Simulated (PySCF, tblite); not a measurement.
# C4H7BF2: geometry, infrared bands and NMR shifts

Aim: predict the infrared bands and NMR shifts of C4H7BF2 (`CC(C)=CB(F)F`).

Programs: tblite 0.8.0 and PySCF 2.14.0, with density-fitted response routines of our own. Each step states its level of theory. These are calculated values for one molecule in the gas phase, unless marked as measured. Atoms count from 0, in the outputs and in this text.

## 1. The molecule as given

14 atoms, charge 0, multiplicity 1; geometry from: force field or distance geometry start.

Bonds of the start (Å): C0–C1 1.48, C1–C2 1.49, C1–C3 1.34, C3–B4 1.55, B4–F5 1.45, B4–F6 1.46, C0–H7 1.12, C0–H8 1.12, C0–H9 1.12, C2–H10 1.11, C2–H11 1.11, C2–H12 1.11, C3–H13 1.09.

## 2. Relaxing the molecule with GFN2-xTB

Job settings and geometry (Å):

```
{"job": {"kind": "relax", "xc": "GFN2-xTB", "basis": "xTB"}, "charge": 0, "multiplicity": 1}
C     -0.484600     1.272700     0.468200
C     -0.348300    -0.136800     0.036600
C     -1.540500    -1.026000     0.085600
C      0.810500    -0.659200    -0.371700
B      2.136400     0.148400    -0.436800
F      2.266100     1.084800    -1.536900
F      3.290800    -0.184100     0.385400
H     -0.569800     1.980200    -0.394200
H      0.425400     1.575200     1.042900
H     -1.353500     1.432900     1.152900
H     -1.147800    -2.066300     0.023500
H     -2.153200    -0.897700     0.996500
H     -2.133500    -0.812000    -0.825200
H      0.801300    -1.712600    -0.649100
```

Command:

```console
OMP_NUM_THREADS=1 python probes_run.py task.json out
```

The driver reads the jobs from task.json and runs them one after another.

What it wrote:

```text
step      E/eV     max force
  0    -622.47265    3.642
  1    -622.90898    2.517
  2    -623.08111    2.997
  3    -623.17604    0.679
  4    -623.20819    0.509
  5    -623.23273    0.346
  6    -623.23858    0.305
  7    -623.25335    0.331
  8    -623.25882    0.390
  9    -623.26464    0.204
 10    -623.26981    0.170
 11    -623.27394    0.145
 12    -623.27732    0.161
 13    -623.28073    0.134
 14    -623.28422    0.119
 15    -623.28748    0.132
 16    -623.29025    0.119
 17    -623.29258    0.104
 18    -623.29471    0.117
 19    -623.29703    0.117
 20    -623.29989    0.145
 21    -623.30353    0.159
 22    -623.30820    0.191
 23    -623.31481    0.259
 24    -623.32482    0.338
 25    -623.33890    0.408
 26    -623.35721    0.339
 27    -623.37081    0.342
 28    -623.35703    0.979
 29    -623.38157    0.214
 30    -623.38673    0.227
 31    -623.40844    0.473
 32    -623.41812    0.235
 33    -623.43185    0.312
 34    -623.44072    0.214
 35    -623.44908    0.316
 36    -623.45854    0.149
 37    -623.46310    0.156
 38    -623.46576    0.160
 39    -623.46762    0.148
 40    -623.47023    0.181
 41    -623.47186    0.126
 42    -623.47308    0.097
 43    -623.47437    0.093
 44    -623.47604    0.095
 45    -623.47808    0.125
 46    -623.47996    0.127
 47    -623.48153    0.119
 48    -623.48293    0.097
 49    -623.48423    0.121
 50    -623.48552    0.087
 51    -623.48634    0.052
 52    -623.48665    0.044
 53    -623.48691    0.034
 54    -623.48714    0.032
 55    -623.48737    0.033
 56    -623.48764    0.050
 57    -623.48794    0.061
 58    -623.48821    0.049
 59    -623.48845    0.054
 60    -623.48872    0.068
 61    -623.48907    0.071
 62    -623.48955    0.062
 63    -623.49000    0.044
 64    -623.49025    0.039
 65    -623.49039    0.031
 66    -623.49050    0.030
 67    -623.49060    0.034
 68    -623.49073    0.033
 69    -623.49087    0.034
 70    -623.49099    0.029
 71    -623.49110    0.031
 72    -623.49121    0.024
 73    -623.49129    0.031
 74    -623.49134    0.024
 75    -623.49137    0.015
 76    -623.49139    0.011
 77    -623.49141    0.011
 78    -623.49143    0.015
 79    -623.49145    0.015
 80    -623.49149    0.017
 81    -623.49156    0.022
 82    -623.49165    0.024
 83    -623.49175    0.029
 84    -623.49187    0.031
 85    -623.49204    0.030
 86    -623.49228    0.032
 87    -623.49253    0.025
 88    -623.49271    0.029
 89    -623.49285    0.027
 90    -623.49294    0.050
 91    -623.49303    0.038
 92    -623.49311    0.036
 93    -623.49318    0.032
 94    -623.49321    0.023
 95    -623.49333    0.022
 96    -623.49356    0.029
 97    -623.49397    0.039
 98    -623.49403    0.115
 99    -623.49398    0.117
100    -623.49436    0.080
101    -623.49465    0.038
102    -623.49473    0.019
103    -623.49476    0.017
104    -623.49478    0.008
```

Relaxation path: (not every step is listed)

```csv
step,energy from step 0 (eV),largest force (eV/Å)
0,0.0000,3.6423
1,-0.4363,2.5166
2,-0.6085,2.9972
3,-0.7034,0.6790
4,-0.7355,0.5093
5,-0.7601,0.3457
6,-0.7659,0.3053
7,-0.7807,0.3315
8,-0.7862,0.3896
17,-0.8199,0.1039
26,-0.8846,0.3385
35,-0.9764,0.3163
44,-1.0034,0.0948
53,-1.0143,0.0341
62,-1.0169,0.0617
71,-1.0184,0.0313
80,-1.0188,0.0174
89,-1.0202,0.0269
98,-1.0214,0.1149
99,-1.0213,0.1173
100,-1.0217,0.0802
101,-1.0220,0.0378
102,-1.0221,0.0194
103,-1.0221,0.0168
104,-1.0221,0.0081
```

Distances of close pairs at the start and the end, largest changes first:

| bond | before (Å) | after (Å) | change (Å) |
| --- | --- | --- | --- |
| B4–F6 | 1.456 | 1.326 | -0.130 |
| B4–F5 | 1.450 | 1.326 | -0.124 |
| C0–H8 | 1.118 | 1.083 | -0.035 |
| C0–H7 | 1.119 | 1.090 | -0.029 |
| C0–H9 | 1.118 | 1.090 | -0.028 |
| C2–H10 | 1.114 | 1.086 | -0.027 |
| C2–H12 | 1.108 | 1.089 | -0.019 |
| C3–B4 | 1.554 | 1.536 | -0.018 |

The final coordinates are the input of the step that follows.

## 3. Vibrational analysis with GFN2-xTB

Job settings and geometry (Å):

```
{"job": {"kind": "ir", "xc": "GFN2-xTB", "basis": "xTB"}, "charge": 0, "multiplicity": 1}
C     -0.587013     1.311828     0.250683
C     -0.313283    -0.137282     0.017501
C     -1.528070    -1.009138     0.063606
C      0.907556    -0.648147    -0.212808
B      2.263712     0.069847    -0.286579
F      2.481778     1.370261    -0.143506
F      3.377631    -0.612241    -0.515239
H     -1.216183     1.697314    -0.551550
H      0.322861     1.898218     0.289554
H     -1.134776     1.440306     1.183682
H     -1.299734    -2.031964    -0.222267
H     -1.939045    -1.011970     1.073009
H     -2.298506    -0.617626    -0.598779
H      0.962394    -1.719879    -0.369473
```

What it wrote:

```text
mode    cm-1     km/mol
  1      51.3      0.13
  2      61.0      0.01
  3     109.5      0.38
  4     154.4      2.80
  5     163.5      1.07
  6     308.9      0.30
  7     333.0      5.84
  8     430.0      6.89
  9     449.4     12.13
 10     538.6     77.00
 11     550.5     14.02
 12     784.2      0.27
 13     845.0     36.78
 14     903.3     20.47
 15     971.2      1.01
 16     983.4      5.35
 17    1066.6     14.70
 18    1073.8     21.64
 19    1165.0    136.01
 20    1248.1    316.98
 21    1278.0    365.97
 22    1351.5    143.80
 23    1395.3     26.46
 24    1405.4     13.10
 25    1462.3      1.36
 26    1466.6      2.57
 27    1475.4     14.76
 28    1477.3     44.32
 29    1665.1    276.03
 30    3001.1      3.50
 31    3004.6     29.11
 32    3016.2      9.64
 33    3024.1     32.13
 34    3044.1     20.71
 35    3055.3     39.40
 36    3106.4      6.05
```

The strongest bands and the atoms that carry them (share of the mass-weighted mode):

| cm⁻¹ | km/mol | atoms |
| --- | --- | --- |
| 539 | 77.0 | B4 69 %, C3 11 % |
| 1165 | 136.0 | H13 28 %, B4 21 %, C1 19 %, F6 11 % |
| 1248 | 317.0 | B4 48 %, C1 21 %, F6 11 % |
| 1278 | 366.0 | B4 62 %, F5 12 %, H13 11 % |
| 1352 | 143.8 | H13 36 %, C1 24 %, C3 12 %, B4 12 % |
| 1477 | 44.3 | H12 28 %, H10 15 %, H11 14 %, H7 14 % |
| 1665 | 276.0 | C1 53 %, C3 40 % |
| 3055 | 39.4 | H10 88 % |

## 4. Shielding tensors: PBE0/pcSseg-1

Settings changed since step 3:

```diff
@@ -1,2 +1,2 @@
-{"job": {"kind": "ir", "xc": "GFN2-xTB", "basis": "xTB"}, "charge": 0, "multiplicity": 1}
+{"job": {"kind": "nmr", "xc": "PBE0", "basis": "pcSseg-1"}, "charge": 0, "multiplicity": 1}
 C     -0.587013     1.311828     0.250683
```

Method: GIAO PBE0/pcSseg-1 NMR shielding, non-relativistic, gas phase.

What it wrote:

```text
coarse grid: 11944 points
cycle   1  E = -380.7118616973  dE =  7.338e-01  |g| = 6.768e-01  |ddm| = 3.243e+00
cycle   2  E = -380.6764995710  dE =  3.536e-02  |g| = 8.725e-01  |ddm| = 9.187e-01
cycle   3  E = -380.7951318343  dE = -1.186e-01  |g| = 6.932e-02  |ddm| = 4.914e-01
cycle   4  E = -380.7960939441  dE = -9.621e-04  |g| = 2.310e-02  |ddm| = 7.327e-02
cycle   5  E = -380.7962145103  dE = -1.206e-04  |g| = 4.970e-03  |ddm| = 2.479e-02
cycle   6  E = -380.7962191994  dE = -4.689e-06  |g| = 2.470e-03  |ddm| = 5.794e-03
final grid: 116856 points
cycle   7  E = -380.8450356392  dE = -5.021e-05  |g| = 9.052e-03  |ddm| = 2.558e-02
cycle   8  E = -380.8450150158  dE =  2.062e-05  |g| = 1.275e-02  |ddm| = 1.710e-02
cycle   9  E = -380.8450543216  dE = -3.931e-05  |g| = 2.052e-03  |ddm| = 1.114e-02
cycle  10  E = -380.8450553648  dE = -1.043e-06  |g| = 1.598e-04  |ddm| = 1.717e-03
cycle  11  E = -380.8450553700  dE = -5.177e-09  |g| = 6.886e-05  |ddm| = 1.787e-04
cycle  12  E = -380.8450553709  dE = -8.909e-10  |g| = 2.066e-05  |ddm| = 5.810e-05
converged SCF energy = -380.8450553709

GIAO shielding tensors (ppm)
atom      isotropic    diamagn.    paramagn.     s11        s22        s33       span
  0 C      161.959     249.252     -87.293    142.979    158.009    184.887     41.908
  1 C        4.151     261.184    -257.033   -127.136    -22.477    162.067    289.203
  2 C      154.459     248.065     -93.605    134.478    142.210    186.691     52.213
  3 C       69.177     255.598    -186.421    -25.588     84.547    148.572    174.160
  4 B       77.031     193.811    -116.780     61.263     80.641     89.190     27.927
  5 F      263.023     470.870    -207.847    113.511    302.197    373.363    259.852
  6 F      248.599     466.664    -218.065    100.772    296.755    348.270    247.498
  7 H       29.977      30.014      -0.037     26.601     28.111     35.219      8.617
  8 H       28.564      31.353      -2.789     22.852     28.837     34.003     11.152
  9 H       30.013      30.116      -0.103     26.389     28.636     35.014      8.625
 10 H       29.688      30.642      -0.955     25.785     28.849     34.429      8.644
 11 H       29.597      29.411       0.186     26.457     27.910     34.424      7.967
 12 H       29.721      29.587       0.134     26.172     28.658     34.333      8.160
 13 H       26.195      32.851      -6.656     23.958     24.343     30.285      6.328
```

Run time: 17 s. Hardware: 1 thread of Intel Xeon 6975P-C, shared host; peak memory 0.72 GiB.

Shifts follow as δ = σ(reference) − σ, with reference shieldings (ppm) from runs at the same level and on the same kind of geometry: 1H TMS 31.72, 13C TMS 186.9, 19F CFCl3 170.9, 11B BF3·OEt2 100.1. The references are single molecules in the gas phase, so shifts against H2O, NH3, PH3, H3PO4 or CFCl3 are not on the usual liquid scales and can be off by tens of ppm. Atoms listed in one row are averaged.

| atoms | environment | σ (ppm) | δ (ppm) | δ scaled to CDCl3 |
| --- | --- | --- | --- | --- |
| C1 | fully substituted alkene carbon | 4.2 | 182.8 | 176.5 |
| C3 | alkene CH | 69.2 | 117.7 | 113.0 |
| C2 | allylic methyl carbon | 154.5 | 32.5 | 29.8 |
| C0 | allylic methyl carbon | 162.0 | 25.0 | 22.5 |
| H13 | hydrogen on an alkene CH | 26.20 | 5.52 | 5.31 |
| H7, H8, H9 | hydrogen on an allylic methyl carbon | 29.52 | 2.20 | 2.18 |
| H10, H11, H12 | hydrogen on an allylic methyl carbon | 29.67 | 2.05 | 2.04 |
| B4 | boron bonded to C, 2 F | 77.0 | 23.0 | – |
| F5, F6 | fluorine bonded to B | 255.8 | -84.9 | – |

The scaled column applies a straight-line fit of computed shieldings to shifts measured in CDCl3, and one for carbons that bear F (root-mean-square error 0.16 ppm for H, 1.9 ppm for C).

The run also stored atomic charges by several schemes (e):

| atoms | Mulliken | IAO | Hirshfeld | ESP fit |
| --- | --- | --- | --- | --- |
| C0 | -0.18 | -0.44 | -0.12 | -0.68 |
| C1 | -0.41 | 0.11 | 0.06 | 0.59 |
| C2 | -0.16 | -0.43 | -0.11 | -0.62 |
| C3 | -0.27 | -0.39 | -0.16 | -0.81 |
| B4 | 0.75 | 0.69 | 0.29 | 0.88 |
| F5, F6 | -0.30 | -0.32 | -0.14 | -0.34 |

Mayer bond orders: C0–C1 1.07, C1–C2 1.07, C1–C3 1.79, C3–B4 1.03, B4–F5 1.08, B4–F6 1.10.

The fields below are evaluated on a grid from the run's orbitals.

Frontier orbitals at PBE0/pcSseg-1, with the share of their density that lies nearest to each atom:

```
orbital  energy (eV)                    lies on
   HOMO        -7.79           C3 44 %; C1 27 %
   LUMO        -1.16  C1 33 %; B4 24 %; C3 15 %
```

ELF in a plane through or near 10 of the atoms.

Values, 10 rows by 14 columns:
```
0.00 0.00 0.00 0.00 0.00 0.00 0.00 0.00 0.00 0.00 0.00 0.00 0.00 0.00
0.00 0.00 0.00 0.00 0.00 0.00 0.01 0.01 0.00 0.00 0.00 0.00 0.00 0.00
0.00 0.00 0.00 0.02 0.06 0.07 0.98 0.35 0.21 0.04 0.00 0.00 0.00 0.00
0.00 0.00 0.07 0.62 0.82 0.04 1.00 0.27 0.70 0.13 0.00 0.00 0.00 0.00
0.00 0.00 0.06 0.74 0.79 0.14 0.09 0.94 0.42 0.03 0.04 0.00 0.00 0.00
0.00 0.01 0.33 0.41 0.74 0.92 0.62 0.52 0.90 0.59 0.38 0.02 0.00 0.00
0.00 0.02 0.68 0.44 0.39 0.59 0.63 0.15 0.71 0.57 0.17 0.01 0.00 0.00
0.00 0.00 0.16 0.60 0.11 0.73 1.00 0.10 0.98 0.99 0.13 0.00 0.00 0.00
0.00 0.00 0.00 0.00 0.00 0.23 0.79 0.01 0.47 0.70 0.01 0.00 0.00 0.00
0.00 0.00 0.00 0.00 0.00 0.00 0.00 0.00 0.00 0.00 0.00 0.00 0.00 0.00
```
The map spans 11.8 Å across and 8.9 Å up, centred on the molecule. Atoms in the plane (x, y in Å): C0 (0.4, 1.4), C1 (0.3, -0.1), C2 (1.7, -0.8), C3 (-0.8, -0.8), B4 (-2.3, -0.3), F5 (-2.7, 1.0), F6 (-3.3, -1.1), H8 (-0.6, 1.9), H10 (1.5, -1.9), H13 (-0.7, -1.9).

log10 of the density (e/Å³) in the same plane.

Ten even steps from ' ' (-4.0) to '@' (1.6):
```
                                                        
                          ......                        
                    ....::::::::::....                  
              ......::--========----::..                
          ::----------==++++++++++==--::..              
        ::--==++++====++**##******++==--..              
      ..--==**####**++**########**++==--::..            
      ::==++##%%%%##++++**##%%%%**++==--::..            
      ::==++##%%%%##++++++**####**++====--::..          
    ..::==++**####********######****++++==--::..        
    ::--++******@@%%########@@%%######**++==--..        
    ::==**##%%########%%@@########@@%%**++==--..        
    ::==**%%@@%%******####******######**++--::..        
    ::==++######++++**####**++++**##**++==--::..        
    ..--==++++++====++******==++******++--::..          
      ..----==------==++++======++++++==--::..          
          ..::::..::--------------==----::..            
                    ....................                
                                                        
                                                        
```
The map spans 11.8 Å across and 8.9 Å up, centred on the molecule. Atoms in the plane (x, y in Å): C0 (0.4, 1.4), C1 (0.3, -0.1), C2 (1.7, -0.8), C3 (-0.8, -0.8), B4 (-2.3, -0.3), F5 (-2.7, 1.0), F6 (-3.3, -1.1), H8 (-0.6, 1.9), H10 (1.5, -1.9), H13 (-0.7, -1.9).

On the surface of density 0.002 e/bohr³ the electrostatic potential runs from -1.00 V near F6 to 1.15 V near B4.

## 5. Summary of results

```
                                                                 quantity                         value
                                strongest single infrared mode (GFN2-xTB)         1278 cm⁻¹, 366 km/mol
                                             zero-point energy (GFN2-xTB)                 66.4 kcal/mol
                                   13C shifts against TMS (PBE0/pcSseg-1)  182.8, 117.7, 32.5, 25.0 ppm
   1H shifts against TMS (PBE0/pcSseg-1, means over atoms taken as alike)          5.52, 2.20, 2.05 ppm
                              11B shifts against BF3·OEt2 (PBE0/pcSseg-1)                      23.0 ppm
19F shifts against CFCl3 (PBE0/pcSseg-1, means over atoms taken as alike)                     -84.9 ppm
                                    surface potential, least and greatest            -1.00 V and 1.15 V
```

**Reading.** Over 104 steps the energy fell by 1.022 eV; of the close pairs, B4–F6 changed most, 1.456 to 1.326 Å. All 36 modes are real, so the xTB geometry is a minimum. The strongest single mode, at 1278 cm⁻¹, moves mainly B4. Unscaled tight-binding wavenumbers are off by several per cent, some by more. Its intensities can rank the bands wrongly. The most deshielded hydrogen is H13 (hydrogen on an alkene CH), at 5.52 ppm: olefinic region. At PBE0/pcSseg-1: The widest tensor belongs to C1: span 289 ppm, with a paramagnetic part of -257 ppm. By nearest atom (PBE0/pcSseg-1), the HOMO sits on C3 44 %; C1 27 % and the LUMO on C1 33 %; B4 24 %.
